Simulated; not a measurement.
# Si2H5Br (SMILES [SiH3][SiH2]Br) at PBEsolx+r2SCANc(a = 0.1)/6-311G(d) (accuracy low, exact exchange 0.1)

Aim: the vertical singlet–triplet gap of Si2H5Br at PBEsolx+r2SCANc(a = 0.1)/6-311G* (accuracy low, exact exchange 0.1), from 2 runs. 

The results are computed with an electronic-structure code.

3 further runs of the same task are left out: 1 for a known fault of the program, 1 that didn't finish, 1 set aside as unsound or not needed.

### 1 The system as given

Si2H5Br: 8 atoms, total charge 0, spin state singlet. SMILES: `[SiH3][SiH2]Br`. Geometry: relaxed at PBE0-D4/def2-TZVP.

Bond lengths: Si1–Si2 2.336 Å, Si2–Br3 2.231 Å, Si1–H4 1.488 Å, Si1–H5 1.486 Å, Si1–H6 1.485 Å, Si2–H7 1.485 Å, Si2–H8 1.485 Å. Some angles: Si1–Si2–Br3 108.3°, Si1–Si2–H7 112.2°, Si1–Si2–H8 112.1°, Br3–Si2–H7 107.6°, Br3–Si2–H8 107.6°, Si2–Si1–H4 109.7°, Si2–Si1–H5 109.3°, Si2–Si1–H6 109.4°, H7–Si2–H8 109.0°, H4–Si1–H5 109.4°.

### 2 Energy and forces at PBEsolx+r2SCANc(a = 0.1)/6-311G(d) (accuracy low, exact exchange 0.1)

File in.yaml:

```yaml
crystal:
  periodic: [false, false, false]
  atoms:
    - {symbol: Si, position_ang: [-0.690000, 0.902700, -0.398400]}
    - {symbol: Si, position_ang: [0.515800, -0.969400, 0.308800]}
    - {symbol: Br, position_ang: [2.500800, -0.280200, 1.059200]}
    - {symbol: H, position_ang: [-2.023500, 0.479600, -0.905700]}
    - {symbol: H, position_ang: [0.056200, 1.586200, -1.486000]}
    - {symbol: H, position_ang: [-0.870900, 1.834000, 0.744600]}
    - {symbol: H, position_ang: [-0.159800, -1.684200, 1.420900]}
    - {symbol: H, position_ang: [0.763500, -1.925900, -0.799300]}
basis:
  gaussian:
    orbitals: 6-311G_st_-spherical.json
hamiltonian:
  xc:
    text: |
      parameter a = 0.1
      exchange = (1 - a)*pbesol_x + a*exact_x
      correlation = r2scan_c
accuracy: low
output: {forces: true}
```

The basis set 6-311G* is read from a file made from the Basis Set Exchange's data (not shown).

Run with:

```bash
dft run in.yaml --threads 1 --pin off --max-ram 2610MiB --events-out events.jsonl --progress --plain --runs-dir runs
```

Output:

```text
Warning: RAYON_NUM_THREADS=1 ignored (pool sized by the plan → 1); use --threads N
Functional definition: unnamed
  parameter a = 0.1
  exchange = (1 - a)*pbesol_x + a*exact_x
  correlation = r2scan_c
926 factors; integrals over basis functions are off by at most 6.6e-4 eV
mean field evaluation 1: about -85786.0384 eV, gradient 1.8e1 eV
mean field evaluation 2: about -85786.7194 eV, gradient 1.3e1 eV
mean field evaluation 4: about -85787.1385 eV, gradient 8.7e-1 eV
mean field evaluation 8: about -85787.1553 eV, gradient 4.9e-2 eV
mean field evaluation 16: about -85787.1553 eV, gradient 1.9e-5 eV
mean field -85787.15534912 eV, -3152.6198104579 hartree, gradient 1.9e-5 eV, S^2 0.000000; 0 other end points of the search recorded, 0 dependent functions left out
the calculation of the forces begins
reference -85787.15539261 eV, -3152.6198120560 hartree; 34, 34 occupied and 77, 77 virtual orbitals, 926 factors
Total energy: -85787.15539261 eV, -3152.6198120560 hartree
Atom 0 at    -0.690000     0.902700    -0.398400 Å, force     0.086934    -0.192406     0.055491 eV/Å
Atom 1 at     0.515800    -0.969400     0.308800 Å, force    -0.063192     0.224261    -0.050816 eV/Å
Atom 2 at     2.500800    -0.280200     1.059200 Å, force     0.237628     0.065546     0.091744 eV/Å
Atom 3 at    -2.023500     0.479600    -0.905700 Å, force    -0.243779    -0.066804    -0.093941 eV/Å
Atom 4 at     0.056200     1.586200    -1.486000 Å, force     0.130583     0.125250    -0.193999 eV/Å
Atom 5 at    -0.870900     1.834000     0.744600 Å, force    -0.033684     0.169584     0.203557 eV/Å
Atom 6 at    -0.159800    -1.684200     1.420900 Å, force    -0.142916    -0.139853     0.199538 eV/Å
Atom 7 at     0.763500    -1.925900    -0.799300 Å, force     0.028427    -0.185578    -0.211574 eV/Å
Dipole moment:    -0.296141    -0.042786    -0.118259 e Å
```

Run time: 5.1 s. Hardware: 1 thread of Intel Xeon Platinum 8488C (Sapphire Rapids), shared host; peak memory 0.24 GiB.

### 3 The triplet at the same level

Edit in.yaml of step 2 so:

```diff
@@ -14,2 +14,5 @@
     orbitals: 6-311G_st_-spherical.json
+magnetization:
+  spin_polarized: false
+  initial_magnetization: 2
 hamiltonian:
```

The basis set 6-311G* is read from a file made from the Basis Set Exchange's data (not shown).

Run with:

```bash
dft run in.yaml --threads 1 --pin off --max-ram 2610MiB --events-out events.jsonl --progress --plain --runs-dir runs
```

Output:

```text
Warning: RAYON_NUM_THREADS=1 ignored (pool sized by the plan → 1); use --threads N
[... 4 set-up lines as earlier in the session ...]
926 factors; integrals over basis functions are off by at most 6.6e-4 eV
mean field evaluation 1: about -85779.1411 eV, gradient 2.5e1 eV
mean field evaluation 2: about -85779.1644 eV, gradient 2.5e1 eV
mean field evaluation 4: about -85782.1011 eV, gradient 4.9e0 eV
mean field evaluation 8: about -85782.2372 eV, gradient 1.4e0 eV
mean field evaluation 16: about -85782.2449 eV, gradient 1.1e-3 eV
mean field evaluation 32: about -85778.7752 eV, gradient 1.6e1 eV
mean field evaluation 64: about -85781.3614 eV, gradient 2.0e0 eV
mean field evaluation 96: about -85781.4388 eV, gradient 5.2e0 eV
mean field -85782.24489904 eV, -3152.4393547456 hartree, gradient 6.0e-6 eV, S^2 2.000000; 10 other end points of the search recorded, 0 dependent functions left out
the calculation of the forces begins
reference -85782.24494479 eV, -3152.4393564271 hartree; 35, 33 occupied and 76, 78 virtual orbitals, 926 factors
Total energy: -85782.24494479 eV, -3152.4393564271 hartree
Atom 0 at    -0.690000     0.902700    -0.398400 Å, force    -0.557372    -0.142374    -0.219899 eV/Å
Atom 1 at     0.515800    -0.969400     0.308800 Å, force    -1.697613    -1.225861    -0.572145 eV/Å
Atom 2 at     2.500800    -0.280200     1.059200 Å, force     2.965452     0.894959     1.135994 eV/Å
Atom 3 at    -2.023500     0.479600    -0.905700 Å, force    -0.535817     0.199178    -0.243458 eV/Å
Atom 4 at     0.056200     1.586200    -1.486000 Å, force     0.281681    -0.052264    -0.259783 eV/Å
Atom 5 at    -0.870900     1.834000     0.744600 Å, force     0.012899     0.020864     0.388229 eV/Å
Atom 6 at    -0.159800    -1.684200     1.420900 Å, force    -0.395337     0.194882     0.270941 eV/Å
Atom 7 at     0.763500    -1.925900    -0.799300 Å, force    -0.073892     0.110617    -0.499881 eV/Å
Dipole moment:    -0.121696     0.167631    -0.068812 e Å
```

Run time: 35 s. Hardware: 1 thread of Intel Xeon Platinum 8488C (Sapphire Rapids), shared host; peak memory 0.42 GiB.

### 4 What came out

Level: PBEsolx+r2SCANc(a = 0.1)/6-311G* (accuracy low, exact exchange 0.1).

| quantity | value |
| --- | --- |
| singlet: total energy | -3152.61981 Eh |
| singlet: dipole moment | 1.55 D |
| singlet: largest force on an atom | 0.283 eV/Å |
| triplet: total energy | -3152.43936 Eh |
| triplet: dipole moment | 1.05 D |
| triplet: ⟨S²⟩ | 2.000 |
| triplet: largest force on an atom | 3.299 eV/Å |
| vertical energy of the triplet above the singlet | 4.910 eV |

At this shape the triplet lies 4.91 eV (474 kJ/mol) above the singlet. The largest force (singlet) is 0.28 eV/Å: the shape isn't a stationary point for this species at this level. The accuracy setting (singlet) is loose, so the last digits carry no meaning. Mulliken charges (triplet) run from -0.27 on Si2 to +0.06 on Si1; they depend strongly on the basis. The accuracy setting (triplet) is loose, so the last digits carry no meaning.
